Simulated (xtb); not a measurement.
# CH8B2InN (SMILES CB[BH][InH][NH2]): GFN2-xTB

Wanted: a structure relaxation of CH8B2InN. 

Program for the calculation: xtb 6.7.1 later snapshot.

5 further runs of the same task are left out: 5 set aside as unsound or not needed.

### Step 1. The structure to begin with

The species is CH8B2InN (13 atoms), meant as a singlet with charge 0. SMILES: `CB[BH][InH][NH2]`. Geometry: a GFN2-xTB relaxation, a rough one for these elements and not checked as a minimum. This is one conformer, not always the lowest. The run starts from this shape.

Bond lengths: C1–B2 1.600 Å, B2–B3 1.569 Å, B3–In4 2.328 Å, In4–N5 2.054 Å, C1–H6 1.088 Å, C1–H7 1.088 Å, C1–H8 1.092 Å, B2–H9 1.183 Å, B3–H10 1.166 Å, In4–H11 1.784 Å, N5–H12 1.014 Å, N5–H13 1.014 Å. Some angles: C1–B2–B3 120.2°, B2–B3–In4 101.0°, B3–In4–N5 119.5°, C1–B2–H9 114.1°, B3–B2–H9 125.0°, B2–C1–H6 114.1°, B2–C1–H7 110.4°, B2–C1–H8 109.8°, B2–B3–H10 144.8°, In4–B3–H10 114.0°.

### Step 2. A structure relaxation at GFN2-xTB

Contents of mol.xyz:

```xyz
13

C     -0.30519     0.17097     1.89073
B      0.39685    -1.07824     1.18004
B      1.52658    -0.84902     0.11569
In     0.26074    -0.36504    -1.77757
N     -0.69562     1.44678    -1.91838
H      0.14579     1.13135     1.64803
H     -0.27922     0.05661     2.97284
H     -1.35961     0.20969     1.61131
H     -0.12492    -2.11602     1.40159
H      2.67743    -0.75422    -0.04705
H      0.26378    -1.20043    -3.35433
H     -1.11767     1.80816    -1.07017
H     -1.38895     1.53940    -2.65273
```

Command:

```sh
$ xtb mol.xyz -c 0 -o vtight > out.txt 2> xtb.err
```

The program printed:

```text
* xtb version 6.7.1
[...]
          :  # basis functions                  34          :
[...]
          :  # electrons                        26          :
[...]
          :  Hamiltonian                  GFN2-xTB          :
[...]
          :  net charge                          0          :
          :  unpaired electrons                  0          :
[...]
   *** convergence criteria satisfied after 18 iterations ***
[...]
   *** GEOMETRY OPTIMIZATION CONVERGED AFTER 14 ITERATIONS ***
[...]
   *** convergence criteria satisfied after 3 iterations ***
[...]
         ::                     SUMMARY                     ::
         :::::::::::::::::::::::::::::::::::::::::::::::::::::
         :: total energy             -12.731114191596 Eh    ::
         :: gradient norm              0.000049842103 Eh/a0 ::
         :: HOMO-LUMO gap              2.017918138192 eV    ::
         ::.................................................::
         :: SCC energy               -12.874565476923 Eh    ::
         :: -> isotropic ES            0.055086195921 Eh    ::
         :: -> anisotropic ES          0.004556856929 Eh    ::
         :: -> anisotropic XC          0.002101802592 Eh    ::
         :: -> dispersion             -0.006724302997 Eh    ::
         :: repulsion energy           0.143451285326 Eh    ::
         :: add. restraining           0.000000000000 Eh    ::
         :: total charge              -0.000000000000 e     ::
         :::::::::::::::::::::::::::::::::::::::::::::::::::::
[...]
        13        2.0000           -0.3537273              -9.6254 (HOMO)
        14                         -0.2795702              -7.6075 (LUMO)
[...]
     #   Z          covCN         q      C6AA      α(0)
     1   6          3.670    -0.173    24.144     7.044
     2   5          2.913     0.141    19.097     7.292
     3   5          2.803     0.171    18.703     7.227
     4  49          2.685     0.163   276.149    31.406
     5   7          2.520    -0.451    31.865     8.383
     6   1          0.925     0.032     2.556     2.500
     7   1          0.925     0.047     2.359     2.402
     8   1          0.924     0.047     2.357     2.401
     9   1          0.935    -0.074     4.737     3.403
    10   1          0.940    -0.060     4.333     3.254
    11   1          0.882    -0.138     7.129     4.180
    12   1          0.864     0.147     1.423     1.868
    13   1          0.864     0.149     1.409     1.859
[...]
molecular dipole:
                 x           y           z       tot (Debye)
 q only:        0.174      -0.254       0.962
   full:       -0.084      -0.175       0.957       2.481
molecular quadrupole (traceless):
[...]
          | TOTAL ENERGY              -12.731114191596 Eh   |
          | GRADIENT NORM               0.000049842103 Eh/α |
          | HOMO-LUMO GAP               2.017918138192 eV   |
           -------------------------------------------------
[...]
```

Standard error:

```text
normal termination of xtb
```

It also wrote xtbopt.xyz:

```text
13
 energy: -12.731114191596 gnorm: 0.000049842103 xtb: 6.7.1
C           -0.30063482036469        0.17998759062759        1.87598270227725
B            0.38800922249387       -1.08388891523519        1.17781704509241
B            1.52503464400912       -0.86501019415507        0.11928519434526
In           0.26868358663859       -0.36326473538372       -1.77686297388758
N           -0.70532257570312        1.44207414634809       -1.89130202489517
H            0.14816516705432        1.13506166203438        1.60708591832825
H           -0.25423415960727        0.08560480941326        2.95947858886365
H           -1.36005170349817        0.21582998860362        1.61546536571363
H           -0.14663128890865       -2.11389535759905        1.40464109115549
H            2.67694066704694       -0.77414054064827       -0.03870667694979
H            0.29748552522289       -1.17358806147931       -3.36719860398293
H           -1.15680972743302        1.77030749458839       -1.04465455817850
H           -1.38064453695118        1.54491211288531       -2.64103106788189
```

Wall time 0.095 s (1 thread of Arm Neoverse V1, shared host).

Step by step:

| step | energy from the first frame kept (eV) |
| --- | --- |
| 0 | 0.0000 |
| 1 | 0.0000 |
| 2 | 0.0000 |
| 3 | -0.0001 |
| 4 | -0.0001 |
| 5 | -0.0001 |
| 6 | -0.0001 |
| 7 | -0.0001 |
| 8 | -0.0002 |
| 9 | -0.0002 |
| 10 | -0.0002 |
| 11 | -0.0002 |
| 12 | -0.0002 |
| 13 | -0.0002 |

After the run. Bond lengths: C1–B2 1.600 Å, B2–B3 1.569 Å, B3–In4 2.329 Å, In4–N5 2.055 Å, C1–H6 1.089 Å, C1–H7 1.089 Å, C1–H8 1.092 Å, B2–H9 1.182 Å, B3–H10 1.166 Å, In4–H11 1.785 Å, N5–H12 1.014 Å, N5–H13 1.014 Å. Some angles: C1–B2–B3 119.8°, B2–B3–In4 100.9°, B3–In4–N5 119.4°, C1–B2–H9 114.2°, B3–B2–H9 125.4°, B2–C1–H6 114.1°, B2–C1–H7 110.3°, B2–C1–H8 109.9°, B2–B3–H10 144.9°, In4–B3–H10 113.9°.

### Step 3. Outcome

Level: GFN2-xTB.

```
                      quantity          value
       total energy at the end   -12.73111 Eh
                 dipole moment         2.48 D
                   HOMO energy       -9.63 eV
                   LUMO energy       -7.61 eV
                 HOMO–LUMO gap        2.02 eV
             dispersion energy  -17.65 kJ/mol
mean polarisability (D4 model)     83.2 bohr³
```

What this shows: At the final geometry: Bond lengths: C1–B2 1.600 Å, B2–B3 1.569 Å, B3–In4 2.329 Å, In4–N5 2.055 Å, C1–H6 1.089 Å, C1–H7 1.089 Å, C1–H8 1.092 Å, B2–H9 1.182 Å, B3–H10 1.166 Å, In4–H11 1.785 Å, N5–H12 1.014 Å, N5–H13 1.014 Å. Some angles: C1–B2–B3 119.8°, B2–B3–In4 100.9°, B3–In4–N5 119.4°, C1–B2–H9 114.2°, B3–B2–H9 125.4°, B2–C1–H6 114.1°, B2–C1–H7 110.3°, B2–C1–H8 109.9°, B2–B3–H10 144.9°, In4–B3–H10 113.9°. The optimisation took 14 steps and changed the energy by -0.000 eV.
